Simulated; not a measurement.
**Al3Ir: one candidate of a structure search**

Aim: relax a trial structure of Al3Ir and see where it ends.

Method: DFT PBE, scalar-relativistic, plane waves, PAW.

## (1) The system as given

It takes space group Cmmm (No. 65, orthorhombic). The conventional cell has a = 3.462 Å, b = 4.142 Å, c = 8.148 Å, α = 90.00°, β = 90.00°, γ = 90.00°. Al (site symmetry mm2) has 1 Al at 2.03 Å and 1 Ir at 2.05 Å as nearest neighbours. Al (site symmetry mmm) has 2 Al at 2.03 Å as nearest neighbours. Around Ir (site symmetry mmm) lie 2 Al at 2.05 Å.

As a file:

```
CELL_PARAMETERS angstrom
1.73124 -2.07121 0.00000
1.73124 2.07121 0.00000
0.00000 0.00000 8.14761
ATOMIC_POSITIONS crystal
Al 0.00000 0.00000 0.25105
Al 0.00000 0.00000 0.74895
Al 0.00000 0.00000 0.50000
Ir 0.00000 0.00000 0.00000
```

The cell is invented: random cell by space group and Wyckoff sites (Cmmm, No. 65). Its size is a rough estimate.

## (2) The guess as it stands, on a coarse mesh

Contents of input.yaml:

```yaml
crystal:
  lattice:
    - [1.73123927, -2.07120926, 0.0]
    - [1.73123927, 2.07120926, 0.0]
    - [0.0, 0.0, 8.14760858]
  atoms:
    - { symbol: Al, position: [0.0, 0.0, 0.25105299] }
    - { symbol: Al, position: [0.0, 0.0, 0.74894701] }
    - { symbol: Al, position: [0.0, 0.0, 0.5] }
    - { symbol: Ir, position: [0.0, 0.0, 0.0] }
basis:
  ecutwfc: 420
kpoints:
  mp_grid: { grid: [6, 6, 2] }
hamiltonian:
  xc: pbe
scf:
  occupations: { method: gaussian, width: 0.1 }
  lower_state_search: "off"
output:
  forces: true
  stress: true
  eigenvalues: true
```

On the command line:

```bash
$ dft run input.yaml --threads 1 --pin off --max-ram 2560MiB --backend cpu --events-out ev --progress --plain --runs-dir out
```

Standard output (excerpt; [...] marks lines left out):

```text
[...]
SCF converged after 8 iterations
Free energy (F): -13540.993329 eV
[...]
E sigma→0 (E₀):  -13540.985800 eV
Entropy (-TS):   -0.015058 eV (-3.764 meV/atom)
Fermi energy:    12.775734 eV
[...]
--- Forces (eV/Å), atoms counted from 1 ---
  atom   1  Al     0.00000000    -0.00000000    -0.75813347
  atom   2  Al     0.00000000     0.00000000     0.75813347
  atom   3  Al     0.00000000    -0.00000000     0.00000000
  atom   4  Ir     0.00000000     0.00000000     0.00000000
[...]
--- Stress (GPa, compression-positive) ---
       13.411502      -0.000000       0.000000
       -0.000000       8.692552       0.000000
        0.000000       0.000000     148.029306
  P = ⅓ Tr σ = 56.7111 GPa (567.111 kbar)
--- Band table (eV; the first three rows and the last of 26) ---
  k-point 0: bands = ["-78.9452", "-36.3261", "-35.6376", "-35.5942", "1.1538", "3.5572", "4.1728", "7.1015", "8.1124", "10.0794", "11.2034", "11.5860", "12.5012", "13.2943", "19.8068", "20.2883", "20.3100"]
[...]
```

It took 1.9 s on 1 thread of AMD EPYC 7R43 (Zen 3), shared host; peak memory 0.34 GiB.

Read-out: pressure 56.7 GPa, largest force 0.76 eV/Å, gap on this mesh none (metal). A guess like this is first relaxed loosely on the coarse mesh.

## (3) A loose first relaxation

Edit input.yaml of step 2 so:

```diff
@@ -23 +23,6 @@
   eigenvalues: true
+relax:
+  adjacent_minimum: "off"
+  f_tol: 0.04
+  max_steps: 70
+  cell: { stress_tol: 0.4 }
```

On the command line:

```bash
$ dft run input.yaml --threads 1 --pin off --max-ram 2560MiB --backend cpu --events-out ev --progress --plain --runs-dir out
```

Standard output:

```text
Warning: RAYON_NUM_THREADS=1 ignored (pool sized by the plan → 1); use --threads N
Engine: dft, x86_64-unknown-linux-gnu
Pseudopotentials: kind: paw
Pseudopotential: Al, paw, valence charge 3, recommended cutoff 420 eV (normal), Al.paw
Pseudopotential: Ir, paw, valence charge 17, recommended cutoff 420 eV (normal), Ir.paw
Functional definition: PBE
  parameter kappa = 0.804
  parameter beta = 0.06672455060314922
  exchange = pbe_x(kappa = kappa, mu = beta*pi^2/3)
  correlation = pbe_c(beta = beta)
Crystal: 4 atoms, lattice volume = 58.431 Å³
Basis set: ecut = 420 eV, 1173 PW (Γ), exchange–correlation on 40×40×120 points (8 copies of the dense FFT grid, shifted against one another)
Bands: 17, of which v1, the nominal top of the filled ones, is band 13 counted from 1 (12 counted from 0)
Symmetry: 8 space group operations
Space group: Cmmm (ITA 65), of the structure as read, at distance tolerance 3.9e-5 Å
k-points: 26 of 72
Non-local potential: Al, projectors of the file, l = 0: 2, l = 1: 2, l = 2: 1
Non-local potential: Ir, projectors of the file, l = 0: 3, l = 1: 2, l = 2: 2, l = 3: 1
PAW form: soft (Blöchl's): semilocal exchange-correlation on the pseudo side does not see the compensation charge
PAW one-centre angular grid: Al, 110 points (default); XC on 64 Gauss nodes
PAW one-centre angular grid: Ir, 590 points (default); XC on 64 Gauss nodes
Initial density: superposition of atomic densities (neutral atoms: chi_scale 0, normalization atom), corrected by the library's trained network
Initial wavefunctions: pseudopotential atomic-orbital guess
Functional: x = pbe(κ = 0.804, μ = 0.2195149727645171), c = pbe(β = 0.06672455060314922)
SCF iter   1: F=—  HF=-13541.063874 eV  |F-HF|=—  |Δ(HF+E_count)|=         —  Δρ=1.87e-2  dr2=9.65e-1  ethr=1.77e-3  ⟨swp⟩=5.8  Hψ=2416  notcnv=0
preconditioner: auto → Kerker (q_TF=auto, 2.384 Å⁻¹)  [metal: Δε(μ)=0.018 eV  Ē_g=6.753 eV  σ=0.100 eV  W_gap=0.10  n_scr=10 (ndim 8)  ℏωp=20.6 eV  f_vac=0.000  D(μ)=2.24/eV (n_scr^D=18)]
SCF iter   2: F=—  HF=-13541.014503 eV  |F-HF|=—  |Δ(HF+E_count)|=   4.94e-2  Δρ=8.07e-3  dr2=2.86e-1  ethr=1.77e-3  ⟨swp⟩=1.0  Hψ=650  notcnv=0
SCF iter   3: F=—  HF=-13540.995804 eV  |F-HF|=—  |Δ(HF+E_count)|=   1.87e-2  Δρ=3.88e-3  dr2=9.02e-3  ethr=1.10e-3  ⟨swp⟩=1.0  Hψ=441  notcnv=0
SCF iter   4: F=—  HF=-13540.994233 eV  |F-HF|=—  |Δ(HF+E_count)|=   1.57e-3  Δρ=2.79e-3  dr2=1.29e-2  ethr=3.47e-5  ⟨swp⟩=2.5  Hψ=716  notcnv=0
SCF iter   5: F=—  HF=-13540.993706 eV  |F-HF|=—  |Δ(HF+E_count)|=   5.27e-4  Δρ=1.16e-3  dr2=2.47e-3  ethr=3.47e-5  ⟨swp⟩=1.0  Hψ=450  notcnv=0
SCF iter   6: F=—  HF=-13540.993578 eV  |F-HF|=—  |Δ(HF+E_count)|=   1.28e-4  Δρ=2.45e-4  dr2=7.21e-5  ethr=9.50e-6  ⟨swp⟩=1.0  Hψ=505  notcnv=0
SCF iter   7: F=—  HF=-13540.993329 eV  |F-HF|=—  |Δ(HF+E_count)|=   2.49e-4  Δρ=2.64e-5  dr2=1.41e-6  ethr=2.77e-7  ⟨swp⟩=1.0  Hψ=458  notcnv=0  defer=1
SCF iter   8: F=-13540.993329 eV  HF=-13540.993329 eV  |F-HF|=5.47e-9  |Δ(HF+E_count)|=   1.62e-7  Δρ=5.43e-6  dr2=1.45e-8  ethr=3.85e-10  ⟨swp⟩=3.5  Hψ=1791  notcnv=0
SCF 1 converged in 8 iterations: F = -13540.993329 eV  dr2 = 1.45e-8
relax step   1: F+E_penalty+E_count = -13540.99332879 eV  Δ(F+E_penalty+E_count) = +0.000e0 eV  max|allowed force component| = 7.581e-1 eV/Å  Δτ_max = 0.0000 Å  P = +56.711 GPa  Ω = 58.431 Å³  (8 SCF iters, dr2 threshold 1.00e-7 eV, accepted)
Crystal: 4 atoms, lattice volume = 61.848 Å³
Basis set: ecut = 420 eV, 1219 PW (Γ), exchange–correlation on 40×40×120 points (8 copies of the dense FFT grid, shifted against one another)
Initial density: handed on by an earlier stage of this run
Initial wavefunctions: those handed on with the density
iter 1 solved again at ethr=1.53e-4 eV; its pass at ethr=3.10e-3 eV (dr2=3.98e-2 eV) is discarded
SCF iter   1: F=—  HF=-13543.206131 eV  |F-HF|=—  |Δ(HF+E_count)|=         —  Δρ=7.92e-3  dr2=4.08e-2  ethr=1.53e-4  ⟨swp⟩=1.0  Hψ=2685  notcnv=0
preconditioner: auto → Kerker (q_TF=auto, 2.361 Å⁻¹)  [metal: Δε(μ)=0.009 eV  Ē_g=6.281 eV  σ=0.100 eV  W_gap=0.05  n_scr=10 (ndim 8)  ℏωp=20.0 eV  f_vac=0.000  D(μ)=1.69/eV (n_scr^D=6)]
SCF iter   2: F=—  HF=-13543.194068 eV  |F-HF|=—  |Δ(HF+E_count)|=   1.21e-2  Δρ=4.81e-3  dr2=1.62e-2  ethr=1.53e-4  ⟨swp⟩=1.0  Hψ=443  notcnv=0
SCF iter   3: F=—  HF=-13543.188272 eV  |F-HF|=—  |Δ(HF+E_count)|=   5.80e-3  Δρ=6.16e-4  dr2=3.98e-4  ethr=6.24e-5  ⟨swp⟩=2.6  Hψ=659  notcnv=0
SCF iter   4: F=—  HF=-13543.187894 eV  |F-HF|=—  |Δ(HF+E_count)|=   3.78e-4  Δρ=1.24e-4  dr2=3.36e-5  ethr=1.53e-6  ⟨swp⟩=1.7  Hψ=504  notcnv=0
SCF iter   5: F=—  HF=-13543.187891 eV  |F-HF|=—  |Δ(HF+E_count)|=   2.83e-6  Δρ=3.78e-5  dr2=2.64e-6  ethr=1.29e-7  ⟨swp⟩=1.6  Hψ=486  notcnv=0
SCF iter   6: F=-13543.187891 eV  HF=-13543.187891 eV  |F-HF|=5.66e-8  |Δ(HF+E_count)|=   3.38e-7  Δρ=7.44e-6  dr2=8.24e-8  ethr=1.54e-9  ⟨swp⟩=5.2  Hψ=1866  notcnv=0
SCF 2 converged in 6 iterations: F = -13543.187891 eV  dr2 = 8.24e-8
relax step   2: F+E_penalty+E_count = -13543.18789087 eV  Δ(F+E_penalty+E_count) = -2.195e0 eV  max|allowed force component| = 8.893e-1 eV/Å  Δτ_max = 0.0085 Å  P = +36.202 GPa  Ω = 61.848 Å³  energy of the carried Pulay correction = -1.558e-3 eV  (6 SCF iters, dr2 threshold 4.00e-7 eV, accepted)
Crystal: 4 atoms, lattice volume = 65.285 Å³
Basis set: ecut = 420 eV, 1303 PW (Γ), exchange–correlation on 40×40×120 points (8 copies of the dense FFT grid, shifted against one another)
iter 1 solved again at ethr=1.65e-3 eV; its pass at ethr=3.10e-3 eV (dr2=4.29e-1 eV) is discarded
SCF iter   1: F=—  HF=-13544.644454 eV  |F-HF|=—  |Δ(HF+E_count)|=         —  Δρ=9.43e-3  dr2=4.33e-1  ethr=1.65e-3  ⟨swp⟩=1.0  Hψ=2695  notcnv=0
preconditioner: auto → none  [metal: Δε(μ)=0.035 eV  Ē_g=6.019 eV  σ=0.100 eV  W_gap=0.19  n_scr=6 (ndim 8)  ℏωp=19.5 eV  f_vac=0.000  D(μ)=1.61/eV (n_scr^D=6)]
SCF iter   2: F=—  HF=-13544.610977 eV  |F-HF|=—  |Δ(HF+E_count)|=   3.35e-2  Δρ=4.06e-3  dr2=4.85e-2  ethr=1.65e-3  ⟨swp⟩=2.1  Hψ=596  notcnv=0
SCF iter   3: F=—  HF=-13544.604540 eV  |F-HF|=—  |Δ(HF+E_count)|=   6.44e-3  Δρ=1.80e-3  dr2=9.25e-3  ethr=1.86e-4  ⟨swp⟩=1.1  Hψ=599  notcnv=0
SCF iter   4: F=—  HF=-13544.603490 eV  |F-HF|=—  |Δ(HF+E_count)|=   1.05e-3  Δρ=5.22e-4  dr2=1.88e-4  ethr=3.56e-5  ⟨swp⟩=1.1  Hψ=450  notcnv=0
SCF iter   5: F=—  HF=-13544.603204 eV  |F-HF|=—  |Δ(HF+E_count)|=   2.86e-4  Δρ=1.53e-4  dr2=9.56e-6  ethr=7.22e-7  ⟨swp⟩=2.1  Hψ=603  notcnv=0
SCF iter   6: F=—  HF=-13544.603202 eV  |F-HF|=—  |Δ(HF+E_count)|=   2.24e-6  Δρ=4.19e-5  dr2=4.71e-6  ethr=3.68e-8  ⟨swp⟩=2.2  Hψ=627  notcnv=0
SCF iter   7: F=-13544.603201 eV  HF=-13544.603201 eV  |F-HF|=3.01e-8  |Δ(HF+E_count)|=   3.25e-7  Δρ=8.76e-6  dr2=4.76e-8  ethr=1.54e-9  ⟨swp⟩=3.3  Hψ=1586  notcnv=0
SCF 3 converged in 7 iterations: F = -13544.603201 eV  dr2 = 4.76e-8
relax step   3: F+E_penalty+E_count = -13544.60320142 eV  Δ(F+E_penalty+E_count) = -1.415e0 eV  max|allowed force component| = 6.324e-1 eV/Å  Δτ_max = 0.0208 Å  P = +21.401 GPa  Ω = 65.285 Å³  energy of the carried Pulay correction = -3.040e-3 eV  (7 SCF iters, dr2 threshold 4.00e-7 eV, accepted)
[... from here on, the SCF cycles and remarks between the steps are left out ...]
relax step   4: F+E_penalty+E_count = -13545.40055532 eV  Δ(F+E_penalty+E_count) = -7.974e-1 eV  max|allowed force component| = 3.757e-1 eV/Å  Δτ_max = 0.0245 Å  P = +10.686 GPa  Ω = 68.613 Å³  energy of the carried Pulay correction = -4.398e-3 eV  (7 SCF iters, dr2 threshold 4.00e-7 eV, accepted)
relax step   5: F+E_penalty+E_count = -13545.81257030 eV  Δ(F+E_penalty+E_count) = -4.120e-1 eV  max|allowed force component| = 9.974e-2 eV/Å  Δτ_max = 0.0271 Å  P = +3.358 GPa  Ω = 71.253 Å³  energy of the carried Pulay correction = -5.426e-3 eV  (6 SCF iters, dr2 threshold 4.00e-7 eV, accepted)
relax step   6: F+E_penalty+E_count = -13546.02413601 eV  Δ(F+E_penalty+E_count) = -2.116e-1 eV  max|allowed force component| = 2.298e-2 eV/Å  Δτ_max = 0.0165 Å  P = +0.220 GPa  Ω = 71.443 Å³  energy of the carried Pulay correction = -5.499e-3 eV  (7 SCF iters, dr2 threshold 4.00e-7 eV, accepted)
relax step   7: F+E_penalty+E_count = -13546.35485285 eV  Δ(F+E_penalty+E_count) = -3.307e-1 eV  max|allowed force component| = 1.376e-1 eV/Å  Δτ_max = 0.0050 Å  P = -0.922 GPa  Ω = 70.287 Å³  energy of the carried Pulay correction = -5.055e-3 eV  (7 SCF iters, dr2 threshold 4.00e-7 eV, accepted)
relax step   8: F+E_penalty+E_count = -13546.62451573 eV  Δ(F+E_penalty+E_count) = -2.697e-1 eV  max|allowed force component| = 1.355e-1 eV/Å  Δτ_max = 0.0103 Å  P = -0.829 GPa  Ω = 68.809 Å³  energy of the carried Pulay correction = -4.476e-3 eV  (8 SCF iters, dr2 threshold 4.00e-7 eV, accepted)
relax step   9: F+E_penalty+E_count = -13546.72984474 eV  Δ(F+E_penalty+E_count) = -1.053e-1 eV  max|allowed force component| = 1.856e-1 eV/Å  Δτ_max = 0.0049 Å  P = +1.275 GPa  Ω = 66.816 Å³  energy of the carried Pulay correction = -3.673e-3 eV  (7 SCF iters, dr2 threshold 4.00e-7 eV, accepted)
relax step  10: F+E_penalty+E_count = -13546.73773993 eV  Δ(F+E_penalty+E_count) = -7.895e-3 eV  max|allowed force component| = 4.731e-4 eV/Å  Δτ_max = 0.0100 Å  P = -0.515 GPa  Ω = 67.686 Å³  energy of the carried Pulay correction = -4.027e-3 eV  (6 SCF iters, dr2 threshold 4.00e-7 eV, accepted)
relax step  11: F+E_penalty+E_count = -13546.73857149 eV  Δ(F+E_penalty+E_count) = -8.316e-4 eV  max|allowed force component| = 1.530e-2 eV/Å  Δτ_max = 0.0006 Å  P = -0.046 GPa  Ω = 67.419 Å³  energy of the carried Pulay correction = -3.919e-3 eV  (6 SCF iters, dr2 threshold 4.00e-7 eV, accepted)
relax step  12: F+E_penalty+E_count = -13546.93322575 eV  Δ(F+E_penalty+E_count) = -1.947e-1 eV  max|allowed force component| = 2.699e-2 eV/Å  Δτ_max = 0.0000 Å  P = +3.175 GPa  Ω = 67.419 Å³  stress off target by 7.29e0 GPa  SCF on the basis re-selected at this cell (its energy is not comparable with the rows above)  (7 SCF iters)
relax step  13: F+E_penalty+E_count = -13546.97083007 eV  Δ(F+E_penalty+E_count) = -3.760e-2 eV  max|allowed force component| = 2.303e-2 eV/Å  Δτ_max = 0.0035 Å  P = +0.143 GPa  Ω = 69.152 Å³  energy of the carried Pulay correction = -6.679e-4 eV  (6 SCF iters, dr2 threshold 4.00e-7 eV, accepted)
relax step  14: F+E_penalty+E_count = -13546.97108307 eV  Δ(F+E_penalty+E_count) = -2.530e-4 eV  max|allowed force component| = 1.537e-2 eV/Å  Δτ_max = 0.0050 Å  P = -0.037 GPa  Ω = 69.336 Å³  energy of the carried Pulay correction = -7.453e-4 eV  (6 SCF iters, dr2 threshold 4.00e-7 eV, accepted)
iter 1 solved again at ethr=3.62e-8 eV; its pass at ethr=3.10e-3 eV (dr2=9.41e-6 eV) is discarded
SCF iter   1: F=—  HF=-13546.971878 eV  |F-HF|=—  |Δ(HF+E_count)|=         —  Δρ=1.35e-4  dr2=4.78e-7  ethr=3.62e-8  ⟨swp⟩=3.0  Hψ=3538  notcnv=0
preconditioner: auto → none  [metal: Δε(μ)=0.033 eV  Ē_g=5.888 eV  σ=0.100 eV  W_gap=0.18  n_scr=6 (ndim 8)  ℏωp=18.9 eV  f_vac=0.000  D(μ)=2.06/eV (n_scr^D=6)]
SCF iter   2: F=—  HF=-13546.971923 eV  |F-HF|=—  |Δ(HF+E_count)|=   4.52e-5  Δρ=6.71e-5  dr2=1.06e-7  ethr=1.84e-9  ⟨swp⟩=2.0  Hψ=638  notcnv=0
SCF iter   3: F=—  HF=-13546.971932 eV  |F-HF|=—  |Δ(HF+E_count)|=   9.01e-6  Δρ=1.08e-5  dr2=2.71e-8  ethr=4.07e-10  ⟨swp⟩=2.4  Hψ=721  notcnv=0
SCF iter   4: F=—  HF=-13546.971932 eV  |F-HF|=—  |Δ(HF+E_count)|=   2.32e-7  Δρ=1.60e-6  dr2=5.16e-9  ethr=1.04e-10  ⟨swp⟩=1.8  Hψ=556  notcnv=0
iter 5 did not close the SCF: its close was put off for the readings that it lacked (scf_convergence_deferred on its scf_iter line)
SCF iter   5: F=-13546.971932 eV  HF=-13546.971932 eV  |F-HF|=1.84e-10  |Δ(HF+E_count)|=   1.60e-9  Δρ=4.22e-7  dr2=4.89e-11  ethr=1.98e-11  ⟨swp⟩=1.8  Hψ=536  notcnv=0
SCF iter   6: F=-13546.971932 eV  HF=-13546.971932 eV  |F-HF|=0.00e0  |Δ(HF+E_count)|=  1.98e-10  Δρ=8.99e-8  dr2=2.98e-12  ethr=1.00e-12  ⟨swp⟩=2.0  Hψ=1174  notcnv=0
SCF 15 converged in 6 iterations: F = -13546.971932 eV  dr2 = 2.98e-12
relax step  15: F+E_penalty+E_count = -13546.97193211 eV  Δ(F+E_penalty+E_count) = -8.490e-4 eV  max|allowed force component| = 1.531e-2 eV/Å  Δτ_max = 0.0000 Å  P = -0.038 GPa  Ω = 69.336 Å³  stress off target by 4.90e-2 GPa  SCF on the basis re-selected at this cell (its energy is not comparable with the rows above)  (6 SCF iters)
basis re-selected at this cell: Δ(F+E_penalty+E_count) = -8.490e-4 eV, ΔP = -0.001 GPa vs the last step (what re-selecting the basis moved, of the pressure what is left beyond the Pulay correction that the steps carried, after the strain that the cell walked since its last selection, with what the two solves' SCF thresholds leave and, on support functions, any second-order correction that the steps lacked; it is no measure of the basis error at this ecutwfc). This SCF's stress stands 4.90e-2 GPa from its target on what of the cell is left free (relax.cell.stress_tol is 4.00e-1 GPa) and its largest allowed force component is 1.53e-2 eV/Å (relax.f_tol is 4.00e-2 eV/Å): within both
SCF converged after 6 iterations
Free energy (F): -13546.971932 eV
Harris-Foulkes:  -13546.971932 eV  (|F-HF|=0.00e0)
Internal energy: -13546.961625 eV  (E = F + TS)
E sigma→0 (E₀):  -13546.966779 eV
Entropy (-TS):   -0.010307 eV (-2.577 meV/atom)
Fermi energy:    10.175566 eV
--- Per-component energies (eV) ---
  E_band       = -274.129849
  E_kinetic    = 687.899851
  E_local      = -4909.366037  (includes V_loc(G=0)·N_el)
  E_nonlocal   = 106.190357
  E_hartree    = 2234.441596
  E_xc         = -385.169687
  E_vxc        = -384.169092  (∫ρ·V_xc dr)
  E_paw        = -10625.927495  (= ΣΔE_a)
  E_vpaw       = -243.568298  (= ΣTr[D̂ρ^β])
  E_aug_tail   = 0.000055  (compensation charges beyond the density's cutoff)
  E_ewald      = -655.030265
  E_smearing   = -0.010307  (= −TS)
  E_closure    = 0.000000  (closes the sum)
  Σ components = -13546.971932   (vs F -13546.971932, Δ=0.00e0)
--- Forces (eV/Å), atoms counted from 1 ---
  atom   1  Al     0.00000000     0.00000000     0.01531312
  atom   2  Al    -0.00000000    -0.00000000    -0.01531312
  atom   3  Al    -0.00000000     0.00000000     0.00000000
  atom   4  Ir    -0.00000000     0.00000000     0.00000000
  max |Σ_I F_I| component: 1.73e-18 eV/Å
--- Stress (GPa, compression-positive) ---
       -0.043245       0.000000       0.000000
        0.000000      -0.048956       0.000000
        0.000000       0.000000      -0.023195
  P = ⅓ Tr σ = -0.0385 GPa (-0.385 kbar)
--- Band table (eV; the first three rows and the last of 26) ---
  k-point 0: bands = ["-81.6520", "-38.3965", "-38.3965", "-38.3057", "0.0543", "1.2317", "1.6879", "3.8918", "6.2758", "7.0137", "7.7279", "7.7286", "10.2818", "10.2819", "12.4341", "13.9239", "20.9386"]
  k-point 1: bands = ["-81.6520", "-38.3965", "-38.3964", "-38.3057", "0.3641", "0.4473", "2.8444", "3.1530", "5.5295", "7.7279", "7.7286", "8.8691", "10.1434", "10.2818", "10.2819", "16.4581", "18.3348"]
  k-point 2: bands = ["-81.6429", "-38.5286", "-38.4285", "-38.2882", "0.7980", "1.9072", "2.4979", "4.7601", "6.6154", "7.2406", "7.4488", "8.5417", "9.5279", "10.0539", "13.4722", "14.1668", "17.8438"]
  k-point 25: bands = ["-81.6155", "-38.9138", "-38.5236", "-38.2356", "4.4593", "5.3090", "6.2814", "6.8198", "7.0881", "7.0929", "9.2296", "9.4270", "9.5478", "9.6452", "11.4567", "11.8867", "13.8645"]
--- Relaxed structure (13 steps of the walk, 13 accepted, 2 SCFs on fresh bases) ---
  F+E_penalty+E_count = -13546.97193211 eV   max|allowed force component| = 1.531e-2 eV/Å   (the final SCF, on the basis selected at the relaxed cell)
  cell:  # Å, volume = 69.3363 Å³
    - [1.3758079726038752, -2.3830494530082977, -5.15508493836119e-17]
    - [1.3758079726038752, 2.3830494530082977, 5.155084938361191e-17]
    - [3.518110583286462e-32, 2.0278788380088845e-16, 10.574010605484526]
  atoms:
    - { symbol: Al, position: [1.418073636013758e-18, -1.4180736360137595e-18, 0.23806498740564122] }
    - { symbol: Al, position: [-1.4180736360137734e-18, 1.4180736360137734e-18, 0.7619350125943586] }
    - { symbol: Al, position: [-6.162975822039155e-33, 3.0814879110195774e-33, 0.49999999999999994] }
    - { symbol: Ir, position: [9.758168468104576e-36, -1.529872780552641e-35, -1.0645599005793224e-19] }
```

Wall time 30 s (1 thread of AMD EPYC 7R43 (Zen 3), shared host); peak memory 0.4 GiB.

The steps of the relaxation:

| step | E - E(step 1) (eV/cell) | largest force component (eV/Å) | pressure (GPa) | volume (Å³) |
| --- | --- | --- | --- | --- |
| 1 | 0.0000 | 0.7581 | 56.71 | 58.43 |
| 2 | -2.1946 | 0.8893 | 36.20 | 61.85 |
| 3 | -3.6099 | 0.6324 | 21.40 | 65.28 |
| 4 | -4.4072 | 0.3757 | 10.69 | 68.61 |
| 5 | -4.8192 | 0.0997 | 3.36 | 71.25 |
| 6 | -5.0308 | 0.0230 | 0.22 | 71.44 |
| 7 | -5.3615 | 0.1376 | -0.92 | 70.29 |
| 8 | -5.6312 | 0.1355 | -0.83 | 68.81 |
| 9 | -5.7365 | 0.1856 | 1.28 | 66.82 |
| 10 | -5.7444 | 0.0005 | -0.52 | 67.69 |
| 11 | -5.7452 | 0.0153 | -0.05 | 67.42 |
| 12 | -5.9399 | 0.0270 | 3.17 | 67.42 |
| 13 | -5.9775 | 0.0230 | 0.14 | 69.15 |
| 14 | -5.9778 | 0.0154 | -0.04 | 69.34 |
| 15 | -5.9786 | 0.0153 | -0.04 | 69.34 |

Step 1 is the start. Steps 12, 15 each repeat the geometry before them on a plane-wave basis chosen anew, so the energy can jump there without any move.

Lengths and angles in the start's conventional setting:

|  | before | after | change |
| --- | --- | --- | --- |
| a (Å) | 3.462 | 2.752 | -20.5 % |
| b (Å) | 4.142 | 4.766 | +15.1 % |
| c (Å) | 8.148 | 10.574 | +29.8 % |
| volume (Å³/atom) | 14.61 | 17.33 | +18.7 % |
| shortest distance (Å) | 2.028 | 2.517 | +24.1 % |
| space group (0.01 Å) | Cmmm | P6/mmm | changed |

## (4) Spin check on a coarse mesh

Contents of input.yaml:

```yaml
crystal:
  lattice:
    - [2.7516506483, 0.0, 0.0]
    - [-1.3758253241, 2.3829993638, 0.0]
    - [0.0, 0.0, 10.5740106055]
  atoms:
    - { symbol: Al, position: [0.0, 0.0, 0.2380649874] }
    - { symbol: Al, position: [0.0, 0.0, 0.7619350126] }
    - { symbol: Al, position: [0.0, 0.0, 0.5] }
    - { symbol: Ir, position: [0.0, 0.0, 0.0], spin: 1.0 }
basis:
  ecutwfc: 420
kpoints:
  mp_grid: { grid: [6, 6, 2] }
hamiltonian:
  xc: pbe
scf:
  occupations: { method: gaussian, width: 0.1 }
  lower_state_search: "off"
output:
  forces: true
  stress: true
  eigenvalues: true
  populations: true
magnetization:
  spin_polarized: true
```

On the command line:

```bash
$ dft run input.yaml --threads 1 --pin off --max-ram 2560MiB --backend cpu --events-out ev --progress --plain --runs-dir out
```

Standard output (excerpt; [...] marks lines left out):

```text
[...]
SCF converged after 22 iterations
Magnetization: 0.0000 μB (13.0000 up, 13.0000 down)
Absolute magnetization: 0.0000 μB (∫|ρ↑−ρ↓|, with the PAW one-centre terms)
Spin contamination: 0.0000 ħ² per cell (⟨S²⟩ above its minimum at these occupations)
[...]
  k-point 0 ↑: bands = ["-81.6519", "-38.3963", "-38.3963", "-38.3056", "0.0544", "1.2317", "1.6879", "3.8918", "6.2758", "7.0137", "7.7283", "7.7283", "10.2820", "10.2820", "12.4342", "13.9239", "20.9387", "22.6191"]
[...]
--- Löwdin populations: 4 sites ---
  site symbol       q [e]    m [muB]
     0     Al      2.9948     0.0000
     1     Al      2.9948     0.0000
     2     Al      2.9566    -0.0000
     3     Ir     16.7954     0.0000
  spilling = 0.009934 (of n_electrons = 26.000000)
```

Run time: 4.8 s. Hardware: 1 thread of AMD EPYC 7R43 (Zen 3), shared host; peak memory 0.37 GiB.

Per atom:

```
atom  Löwdin electrons
 Al1              2.99
 Al2              2.99
 Al3              2.96
 Ir4             16.80
```

The Löwdin counts miss 0.26 of the 26 electrons, which the atomic orbitals do not span, so they are no charges.

The same cell is solved with trial moments on Ir. The largest site moment that stays is 0.00 μB and the cell's total 0.00 μB. The workflow keeps spin only above 0.25 μB on a site, so the next run goes without spin.

(Part 1 of 2 ends here.)
